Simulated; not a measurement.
## NbSi: the effect of target pressure

NbSi:

```
Nb Si
1.0
     0.00000    2.57383    2.57383
     2.57383    0.00000    2.57383
     2.57383    2.57383    0.00000
Nb Si
1 1
Direct
  0.00000 0.00000 0.00000
  0.50000 0.50000 0.50000
```

The cell was built by a generator and needn't be a form met in nature.

Alike in all runs:

- Program: an electronic-structure code
- Task: relaxation of cell and atoms
- Functional: PBEsol
- Potentials or basis: built-in PAW
- Cutoff: 420 eV (not typed: the program's choice for these potentials)
- k mesh: 9 × 9 × 9
- Occupations: fermi-dirac, width 0.05 eV
- Spin: no spin polarisation

Each run relaxes the cell or the atoms first.

One run gave: relaxed volume 15.66 Å³/atom. Which target pressure did it use?
A. 10 GPa
B. 2 GPa
C. 0 GPa
D. 20 GPa
E. 30 GPa

A.

```csv
target pressure,relaxed volume (Å³/atom)
0 GPa,16.57
2 GPa,16.37
5 GPa,16.09
10 GPa,15.66
20 GPa,14.95
30 GPa,14.36
```

Caveats: the plane-wave basis is chosen anew once the cell has moved, so the energies of steps on either side of that aren't comparable; the PAW data sets come from PBE, with cores solved anew for the run's functional, which leaves a small shift of forces and pressure; the volume moved by over 15 % (some runs).

Run times: 6 timed runs behind this (PBEsol cell relaxation; inputs of 2 atoms) took 1.8 to 2.5 s of wall time each (median 1.9 s), on 2 threads of Intel Xeon 6975P-C (Granite Rapids). Launch command: `dft run input.yaml --threads 2 --pin off --max-ram 5632MiB --backend cpu --events-out ev --progress --plain --runs-dir out`. The hosts were shared with other jobs. The program was a development build.
